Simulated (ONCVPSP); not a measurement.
# Gd: generating and testing an ONCV potential

Do these settings give a usable potential? It is generated, then checked for transferability, scattering, ghosts and hardness.

Program: ONCVPSP 4.0.1. Reference atom: PBE, scalar-relativistic, spherical and spin-unpolarised. All values are calculated.

## Step 1: Settings

The settings as typed:

| Item | Value |
| --- | --- |
| element | gadolinium (Gd, Z = 64) |
| type | optimised norm-conserving Vanderbilt (ONCV) |
| frozen core | [Kr] 4d10 |
| valence charge | 18 |
| reference configuration | 4f7 5s2 5p6 5d1 6s2 |
| partial waves | 5s+6s: rc 2.15 bohr, ncon 3, nbas 6, qcut 7.3 1/bohr, 2 projectors; 5p: rc 2.55 bohr, ncon 4, nbas 7, qcut 5.3 1/bohr, 3 projectors, debl 1.8 Ha; 5d: rc 3.30 bohr, ncon 3, nbas 7, qcut 5.6 1/bohr, 3 projectors, debl 2.7 Ha; 4f: rc 1.35 bohr, ncon 5, nbas 9, qcut 14.2 1/bohr, local |
| local potential | the f channel |
| core correction | Teter function, fcfact 4.25, rcfact 1.75 |

## Step 2: The generation run

The input, Gd.dat:

```
# ATOM AND REFERENCE CONFIGURATION
# atsym  z   nc   nv     iexc    psfile
  Gd 64.00    9    5        4      upf
#
#   n    l    f
    1    0    2.00
    2    0    2.00
    2    1    6.00
    3    0    2.00
    3    1    6.00
    3    2   10.00
    4    0    2.00
    4    1    6.00
    4    2   10.00
    4    3    7.00
    5    0    2.00
    5    1    6.00
    5    2    1.00
    6    0    2.00
#
# PSEUDOPOTENTIAL AND OPTIMIZATION
# lmax
    3
#
#   l,   rc,      ep,       ncon, nbas, qcut
    0    2.15    0.00    3    6    7.30
    1    2.55    0.00    4    7    5.30
    2    3.30    0.00    3    7    5.60
    3    1.35    0.00    5    9   14.20
#
# LOCAL POTENTIAL
# lloc, lpopt,  rc(5),   dvloc0
    3    5    1.35    0.00
#
# VANDERBILT-KLEINMAN-BYLANDER PROJECTORs
# l, nproj, debl
    0    2    0.60
    1    3    1.80
    2    3    2.70
    3    0    1.40
#
# MODEL CORE CHARGE
# icmod, fcfact, rcfact
    3    4.25    1.75
#
# LOG DERIVATIVE ANALYSIS
# epsh1, epsh2, depsh
   -3.00    5.00    0.02
#
# OUTPUT GRID
# rlmax, drl
    6.00    0.01
#
# TEST CONFIGURATIONS
# ncnf
    4
# nvcnf
#   n    l    f
    5
    4    3    7.00
    5    0    2.00
    5    1    6.00
    5    2    1.00
    6    0    1.00
#
    5
    4    3    7.00
    5    0    2.00
    5    1    6.00
    5    2    1.00
    6    0    0.00
#
    5
    4    3    7.00
    5    0    2.00
    5    1    6.00
    5    2    0.00
    6    0    0.00
#
    6
    4    3    7.00
    5    0    2.00
    5    1    6.00
    5    2    1.00
    6    0    0.00
    6    1    2.00
#
```

Run with:

```console
$ oncvpsp.x < Gd.dat > Gd.out
```

Output in Gd.out (without the consistency checks and plot data):

```text
ONCVPSP  (Optimized Norm-Conservinng Vanderbilt PSeudopotential)
scalar-relativistic version 4.0.1

#   n    l    f        energy (Ha)
    1    0    2.00    -1.8413233E+03
    2    0    2.00    -3.0402608E+02
    2    1    6.00    -2.7053147E+02
    3    0    2.00    -6.7400484E+01
    3    1    6.00    -5.7025972E+01
    3    2   10.00    -4.3338484E+01
    4    0    2.00    -1.3576592E+01
    4    1    6.00    -1.0157242E+01
    4    2   10.00    -5.4285288E+00
    4    3    7.00    -3.1960196E-01
    5    0    2.00    -1.8279399E+00
    5    1    6.00    -1.0019534E+00
    5    2    1.00    -9.3085780E-02
    6    0    2.00    -1.5162985E-01

Reference configufation results
  iterations    33
  all-electron total energy (Ha)   -1.12711197D+04

Begin loop to  construct optimized pseudo wave functions
and semi-local pseudopoentials for all angular momenta

Calculating optimized projector #   1

 for l=   0

    Fraction of norm inside rc  0.951506
    Optimizing pswf for qcut=   7.30 a_B^-1,  ecut=  26.62 Ha
    Residual kinetic energy error=  1.03D-07 Ha

    Energy error per electron        Cutoff
         Ha          eV             Ha
         0.01000     0.27211       10.45
         0.00100     0.02721       13.80
         0.00010     0.00272       16.38
         0.00001     0.00027       18.59

Calculating optimized projector #   2

 for l=   0

    Fraction of norm inside rc  0.060350
    Optimizing pswf for qcut=   7.30 a_B^-1,  ecut=  26.62 Ha
    Residual kinetic energy error=  3.28D-09 Ha

    Energy error per electron        Cutoff
         Ha          eV             Ha
         0.01000     0.27211        8.01
         0.00100     0.02721       12.77
         0.00010     0.00272       16.31
         0.00001     0.00027       19.35

   Wellstate for l =  1  n =  7
     eigenvalue =   0.7980
     asymptotic potential =   1.2980
     half-point radius =  5.4497

   Wellstate for l =  1  n =  8
     eigenvalue =   2.5980
     asymptotic potential =   3.0980
     half-point radius =  4.4812

Calculating optimized projector #   1

 for l=   1

    Fraction of norm inside rc  0.947290
    Optimizing pswf for qcut=   5.30 a_B^-1,  ecut=  14.05 Ha
    Residual kinetic energy error=  2.78D-08 Ha

    Energy error per electron        Cutoff
         Ha          eV             Ha
         0.01000     0.27211        5.65
         0.00100     0.02721        7.48
         0.00010     0.00272        9.06
         0.00001     0.00027       10.48

Calculating optimized projector #   2

 for l=   1

    Fraction of norm inside rc  0.161623
    Optimizing pswf for qcut=   5.30 a_B^-1,  ecut=  14.05 Ha
    Residual kinetic energy error=  4.10D-06 Ha

    Energy error per electron        Cutoff
         Ha          eV             Ha
         0.01000     0.27211        5.07
         0.00100     0.02721        6.67
         0.00010     0.00272        8.34
         0.00001     0.00027       12.84

Calculating optimized projector #   3

 for l=   1

    Fraction of norm inside rc  0.170185
    Optimizing pswf for qcut=   5.30 a_B^-1,  ecut=  14.05 Ha
    Residual kinetic energy error=  1.31D-04 Ha

    Energy error per electron        Cutoff
         Ha          eV             Ha
         0.01000     0.27211        5.98
         0.00100     0.02721        7.34
         0.00010     0.00272       14.49
         0.00001     0.00027       30.44

   Wellstate for l =  2  n =  9
     eigenvalue =   2.6069
     asymptotic potential =   3.1069
     half-point radius =  6.2452

   Wellstate for l =  2  n = 10
     eigenvalue =   5.3069
     asymptotic potential =   5.8069
     half-point radius =  5.2378

Calculating optimized projector #   1

 for l=   2

    Fraction of norm inside rc  0.705876
    Optimizing pswf for qcut=   5.60 a_B^-1,  ecut=  15.70 Ha
    Residual kinetic energy error=  2.00D-10 Ha

    Energy error per electron        Cutoff
         Ha          eV             Ha
         0.01000     0.27211        5.54
         0.00100     0.02721        7.62
         0.00010     0.00272        9.37
         0.00001     0.00027       10.84

Calculating optimized projector #   2

 for l=   2

    Fraction of norm inside rc  0.160548
    Optimizing pswf for qcut=   5.60 a_B^-1,  ecut=  15.70 Ha
    Residual kinetic energy error=  8.88D-08 Ha

    Energy error per electron        Cutoff
         Ha          eV             Ha
         0.01000     0.27211        7.86
         0.00100     0.02721        9.80
         0.00010     0.00272       11.34
         0.00001     0.00027       12.83

Calculating optimized projector #   3

 for l=   2

    Fraction of norm inside rc  0.177349
    Optimizing pswf for qcut=   5.60 a_B^-1,  ecut=  15.70 Ha
    Residual kinetic energy error=  3.46D-05 Ha

    Energy error per electron        Cutoff
         Ha          eV             Ha
         0.01000     0.27211       10.11
         0.00100     0.02721       13.38
         0.00010     0.00272       15.13
         0.00001     0.00027       20.05

Calculating optimized projector #   1

 for l=   3

    Fraction of norm inside rc  0.867193
    Optimizing pswf for qcut=  14.19 a_B^-1,  ecut= 100.65 Ha
    Residual kinetic energy error=  4.65D-06 Ha

    Energy error per electron        Cutoff
         Ha          eV             Ha
         0.01000     0.27211       73.33
         0.00100     0.02721       83.61
         0.00010     0.00272       91.36
         0.00001     0.00027       97.81

Construct Vanderbilt / Kleinmman-Bylander projectors

B matrix Hermiticity error, ll=   0
   1   2    1.3893E-04

  Orthonormal projector coefficients  2.3000E+01  1.4540E+00

B matrix Hermiticity error, ll=   1
   1   2   -1.5685E-04
   1   3    3.1713E-04
   2   3    1.0699E-04

  Orthonormal projector coefficients  2.1458E+01  1.7733E+00  3.9427E-01

B matrix Hermiticity error, ll=   2
   1   2   -8.7721E-05
   1   3    2.5801E-04
   2   3    1.2911E-04

  Orthonormal projector coefficients  1.6424E+01  1.1818E+00 -1.4216E-01

Model core correction analysis
  based on d2Exc/dn_idn_j

d2excae - all-electron derivatives

   -2.028839D-02   -1.249231D-02   -9.323700D-03   -3.097330D-03
   -1.122246D-03
   -1.249207D-02   -2.638870D-02   -2.308541D-02   -8.373867D-03
   -1.541151D-03
   -9.323499D-03   -2.308537D-02   -2.337517D-02   -1.201056D-02
   -2.613020D-03
   -3.097225D-03   -8.373707D-03   -1.201047D-02   -1.758520D-02
   -1.526886D-02
   -1.122118D-03   -1.540827D-03   -2.612287D-03   -1.526488D-02
   -2.500816D-02

d2excps - pseudofunction derivatives with no core correction

   -4.713979D-02   -2.040955D-02   -1.476265D-02   -3.366986D-03
   -1.807206D-03
   -2.040969D-02   -2.717207D-02   -2.374982D-02   -8.710460D-03
   -1.622874D-03
   -1.476275D-02   -2.374993D-02   -2.315060D-02   -1.205730D-02
   -2.753629D-03
   -3.366883D-03   -8.710305D-03   -1.205717D-02   -1.797640D-02
   -1.533339D-02
   -1.807130D-03   -1.622564D-03   -2.752900D-03   -1.532945D-02
   -2.502388D-02

rms 2nd derivative error    6.028642E-03

rmatch, rhocmatch    0.8881   14.5884

Teter function model core charge with specified parameters

d2excps - pseudofunction derivatives with core correction

   -2.681451D-02   -1.210095D-02   -9.220455D-03   -2.637412D-03
   -1.172584D-03
   -1.210096D-02   -1.700840D-02   -1.586571D-02   -6.953391D-03
   -1.142353D-03
   -9.220425D-03   -1.586566D-02   -1.674209D-02   -1.027789D-02
   -2.393079D-03
   -2.637348D-03   -6.953245D-03   -1.027776D-02   -1.703299D-02
   -1.517971D-02
   -1.172459D-03   -1.142021D-03   -2.392328D-03   -1.517572D-02
   -2.492341D-02

rms 2nd derivative error    3.408018E-03

Pseudoatom total energy -110.966415

Diagnostic tests using Vanderbilt-Kleinman-Bylander pseudopotentials
  1 or more projectors used as specified by nproj input data

   l    rcore       rmatch      e in        delta e   norm test  slope test

   0   2.1525917   2.2179490  -1.8279399   0.0000006   1.0001363   1.0001293
   0   2.1525917   2.2179490  -0.1516298   0.0000018   1.0000279   1.0000198

   1   2.5603722   2.6381106  -1.0019534   0.0000005   1.0000932   1.0000923
   1   2.5603722   2.6381106   0.7980466   0.0000109   1.0001382   1.0001382
   1   2.5603722   2.6381106   2.5980466   0.0000056   1.0002430   1.0002430

   2   3.3114353   3.4119776  -0.0930858  -0.0000005   1.0000206   1.0000191
   2   3.3114353   3.4119776   2.6069142   0.0000083   1.0000777   1.0000777
   2   3.3114353   3.4119776   5.3069142   0.0000093   1.0002290   1.0002290

   3   1.3580543   1.3992878  -0.3196020   0.0000009   1.0000016   1.0000000

 Testing for bound ghosts
   n   l    E NL Schr. Eq   E Basis Diag.   E Cutoff

       0                      -16.831745     27.80  WARNING - GHOST(-)
   1   0       -1.827939       -1.813235     27.80
   2   0       -0.151628       -0.119190     27.80

       1                       -1.541874     46.47  WARNING - GHOST(-)
   2   1       -1.001953       -0.998448     46.47

   3   2       -0.093086       -0.091466     31.42

 Testing for highly-localized positive-energy ghosts
       l    <radius>/rc     E Basis Diag.   E Cutoff

       2        0.160623        7.392958     31.42  WARNING - GHOST(+)

Test configuration 0

   n   l     f        eae           eps        diff
   1   0  2.0000-1841.32329295
   2   0  2.0000 -304.02607810
   2   1  6.0000 -270.53147182
   3   0  2.0000  -67.40048395
   3   1  6.0000  -57.02597185
   3   2 10.0000  -43.33848399
   4   0  2.0000  -13.57659179
   4   1  6.0000  -10.15724169
   4   2 10.0000   -5.42852876
   4   3  7.0000   -0.31960196   -0.31960109    8.71D-07
   5   0  2.0000   -1.82793988   -1.82793932    5.59D-07
   5   1  6.0000   -1.00195343   -1.00195293    5.01D-07
   5   2  1.0000   -0.09308578   -0.09308627   -4.90D-07
   6   0  2.0000   -0.15162985   -0.15162803    1.82D-06

    Total energies and differences
      AE_ref= -1.12711197D+04  AE_tst= -1.12711197D+04  dif=  0.00D+00
      PS_ref= -1.10966415D+02  PS_tst= -1.10966415D+02  dif=  1.85D-13
      PSP excitation error= -1.85D-13

Test configuration 1

   n   l     f        eae           eps        diff
   1   0  2.0000-1841.55764028
   2   0  2.0000 -304.25927841
   2   1  6.0000 -270.76474124
   3   0  2.0000  -67.63334664
   3   1  6.0000  -57.25884306
   3   2 10.0000  -43.57134549
   4   0  2.0000  -13.80953925
   4   1  6.0000  -10.39020297
   4   2 10.0000   -5.66145858
   4   3  7.0000   -0.55235424   -0.55315027   -7.96D-04
   5   0  2.0000   -2.06090639   -2.06101096   -1.05D-04
   5   1  6.0000   -1.23463532   -1.23456601    6.93D-05
   5   2  1.0000   -0.30882791   -0.30876107    6.68D-05
   6   0  1.0000   -0.34088189   -0.34094899   -6.71D-05

    Total energies and differences
      AE_ref= -1.12711197D+04  AE_tst= -1.12708755D+04  dif=  2.44D-01
      PS_ref= -1.10966415D+02  PS_tst= -1.10722110D+02  dif=  2.44D-01
      PSP excitation error= -8.92D-05

Test configuration 2

   n   l     f        eae           eps        diff
   1   0  2.0000-1841.83372001
   2   0  2.0000 -304.53364645
   2   1  6.0000 -271.03922720
   3   0  2.0000  -67.90680933
   3   1  6.0000  -57.53232382
   3   2 10.0000  -43.84486862
   4   0  2.0000  -14.08317225
   4   1  6.0000  -10.66389317
   4   2 10.0000   -5.93516214
   4   3  7.0000   -0.82556784   -0.82748646   -1.92D-03
   5   0  2.0000   -2.33421192   -2.33450249   -2.91D-04
   5   1  6.0000   -1.50610298   -1.50605102    5.20D-05
   5   2  1.0000   -0.55777293   -0.55773202    4.09D-05

    Total energies and differences
      AE_ref= -1.12711197D+04  AE_tst= -1.12704308D+04  dif=  6.89D-01
      PS_ref= -1.10966415D+02  PS_tst= -1.10277155D+02  dif=  6.89D-01
      PSP excitation error= -3.82D-04

Test configuration 3

psatom: WARNING lschvkbb convergence error n,l,iter=   3   2   4
ea(ii),et,emin,emax -1.010712E-01 -1.111784E-01 -1.111784E-01 -1.111784E-01
run_config: WARNING for fully non-local PS atom, stg. 1
 WARNING no output for configuration 4

Test configuration 4

   n   l     f        eae           eps        diff
   1   0  2.0000-1841.41594009
   2   0  2.0000 -304.11778720
   2   1  6.0000 -270.62317328
   3   0  2.0000  -67.49196326
   3   1  6.0000  -57.11745125
   3   2 10.0000  -43.42997379
   4   0  2.0000  -13.66839516
   4   1  6.0000  -10.24907399
   4   2 10.0000   -5.52035947
   4   3  7.0000   -0.41129888   -0.41199673   -6.98D-04
   5   0  2.0000   -1.92056251   -1.92033992    2.23D-04
   5   1  6.0000   -1.09338315   -1.09304000    3.43D-04
   5   2  1.0000   -0.16435537   -0.16438880   -3.34D-05
   6   1  2.0000   -0.08842133   -0.08842080    5.32D-07

    Total energies and differences
      AE_ref= -1.12711197D+04  AE_tst= -1.12709037D+04  dif=  2.16D-01
      PS_ref= -1.10966415D+02  PS_tst= -1.10750252D+02  dif=  2.16D-01
      PSP excitation error= -1.56D-04
```

Run time: 13 s. Hardware: 1 thread, shared host.

All-electron and pseudo partial waves u(r) = r·R(r), from the program's wave files:

```tsv
r (bohr)	5p AE	5p PS
0.165	0.3107	0.0352
0.330	-0.2230	0.1353
0.495	-0.4602	0.2830
0.660	-0.1145	0.4523
0.825	0.3383	0.6148
0.990	0.6758	0.7474
1.155	0.8625	0.8348
1.320	0.9267	0.8714
1.485	0.9083	0.8602
1.650	0.8416	0.8108
1.815	0.7514	0.7358
1.980	0.6538	0.6476
2.145	0.5585	0.5568
2.310	0.4707	0.4704
2.475	0.3927	0.3927
2.640	0.3252	0.3252
2.805	0.2678	0.2677
2.970	0.2195	0.2195
3.135	0.1793	0.1793
3.300	0.1460	0.1460
3.465	0.1187	0.1186
3.630	0.0962	0.0962
3.795	0.0778	0.0778
3.960	0.0629	0.0629
4.125	0.0507	0.0507
4.290	0.0408	0.0408
```

Densities times 4π (e/bohr³); a dash where the program caps the true core:

```tsv
r (bohr)	pseudo valence	true core	model core
0.165	1.215	–	59.83
0.495	28.14	160.3	44.85
0.825	18.04	23.39	24.78
1.155	7.155	1.845	9.687
1.485	3.545	0.1415	2.462
1.815	1.576	0.01136	0.3317
2.145	0.6776	0.000956	0.01079
2.475	0.3186	8.356e-05	0.0009447
2.805	0.1768	7.497e-06	0.0005796
3.135	0.1136	7.153e-07	2.178e-06
3.465	0.07919	1e-07	5.522e-05
3.795	0.05685	0	2.644e-06
4.125	0.04092	0	5.589e-06
```

## Step 3: The configuration tests of the same run

1 test gave no usable energy difference (4f7 5s2 5p6 5d0 6s0).

The tests as a table, with energies relative to 4f7 5s2 5p6 5d1 6s2.

| valence configuration | charge | ΔE all-electron (eV) | error AE − PS (meV) |
| --- | --- | --- | --- |
| 4f7 5s2 5p6 5d1 6s1 | +1 | 6.645 | -2.4 |
| 4f7 5s2 5p6 5d1 6s0 | +2 | 18.745 | -10 |
| 4f7 5s2 5p6 5d1 6s0 6p2 | 0 | 5.878 | -4.2 |

## Step 4: Scattering by logarithmic derivatives

Taken from the files of the generation run. The phase is arctan(r·R′/R) of the radial function R, unwrapped, with energies in Ha. A pole is an energy at which the radial function vanishes at the test radius. The pseudo phase is shifted by a multiple of π to meet the all-electron one at the reference energy. Levels narrower than the energy grid can be missing from the poles. Where the grid stepped over a known ghost or core level, its pole and its step of π were put in at the level's energy. The last column is the largest difference on the grid between −0.5 and +0.5 Ha.

| channel | radius (bohr) | reference (Ha) | poles AE | poles PS | window around the reference with phases within 0.05 rad (Ha) | largest difference near zero (rad) |
| --- | --- | --- | --- | --- | --- | --- |
| s | 2.18 | -0.15 | -1.58, 3.96 | -1.58, 3.86 | the whole range | 0.000 |
| p | 2.59 | -1.00 | -0.84, 2.83 | -1.54, -0.84, 2.83 | above -1.5 | 0.000 |
| d | 3.35 | -0.09 | 0.11, 2.07 | 0.11, 2.07 | the whole range | 0.000 |
| f | 1.37 | -0.32 | 0.23 | 0.28 | -0.7 to 0.8 | 0.023 |

Phases (rad) along the scan:

```tsv
E (Ha)	f AE	f PS	p AE	p PS
-2.98	1.161	1.183	1.357	4.499
-2.54	1.106	1.135	1.326	4.468
-2.10	1.022	1.060	1.274	4.415
-1.66	0.874	0.927	1.153	4.294
-1.22	0.541	0.620	0.112	0.112
-0.78	-0.324	-0.264	-1.617	-1.617
-0.34	-1.174	-1.174	-1.835	-1.835
0.10	-1.511	-1.498	-2.091	-2.091
0.54	-1.681	-1.646	-2.908	-2.908
0.98	-1.804	-1.741	-4.105	-4.105
1.42	-1.920	-1.817	-4.448	-4.448
1.86	-2.057	-1.889	-4.579	-4.579
2.30	-2.247	-1.967	-4.651	-4.651
2.74	-2.542	-2.060	-4.703	-4.703
3.18	-2.995	-2.180	-4.748	-4.748
3.62	-3.516	-2.347	-4.796	-4.796
4.06	-3.906	-2.585	-4.861	-4.861
4.50	-4.146	-2.917	-4.982	-4.983
4.94	-4.295	-3.310	-5.384	-5.389
```

## Step 5: Convergence and ghost test

Read off the output, the cutoffs (Ha) at which the residual kinetic energy of the hardest occupied pseudo-wave falls to 1 and 0.1 mHa per electron: 84 Ha and 91 Ha.

The program's own ghost test: GHOST(-) flagged for s at -458.0 eV, p at -42.0 eV; GHOST(+) flagged for d at 201.2 eV.

Cutoff (Ha) at which the first wave of each channel reaches a given error (Ha per electron):

```tsv
error	s	p	d	f
1.0e-02	10.4	5.7	5.5	73.3
3.2e-03	12.3	6.6	6.6	78.8
1.0e-03	13.8	7.5	7.6	83.6
3.2e-04	15.2	8.3	8.5	87.8
1.0e-04	16.4	9.1	9.4	91.4
3.2e-05	17.6	9.8	10.2	94.6
1.0e-05	18.6	10.5	10.8	97.8
```

## Step 6: Summary of results

| quantity | value |
| --- | --- |
| cutoffs for 1 and 0.1 mHa per electron, occupied waves | 84 Ha and 91 Ha |
| bound ghosts | s at -458.02 eV, p at -41.96 eV |
| GHOST(+) flags | d at 201 eV |
| largest test error (AE − PS) | -10 meV, for 4f7 5s2 5p6 5d1 6s0 (1 test unsolved) |
| largest phase difference near zero energy, channels read | 0.023 rad |
| rms error of d²Exc/dn², without and with the model core | 6.03 and 3.41 mHa |

In words: It has a bound ghost (s, p), a state that the atom doesn't have, and that rules the file out. By total energies transferability is good where solved: the largest error is 10 meV on 18.7 eV, for 4f7 5s2 5p6 5d1 6s0. Atomic tests can pass in spite of a ghost, since they solve only for the levels asked. Of the tests 1 gave no usable energy difference, which is a warning in itself. By its cutoff, 84 Ha for the looser tolerance, it is very hard. At the looser tolerance the 4f wave is the slowest; 5s needs 14 Ha. Near zero energy the phases of the channels with partial waves agree within 0.023 rad. The pseudo curves have a pole with no partner nearby in the atom's: p at -1.54 Ha. The program also flags highly localised states, GHOST(+) (d). All of this concerns the isolated atom, not yet a solid.
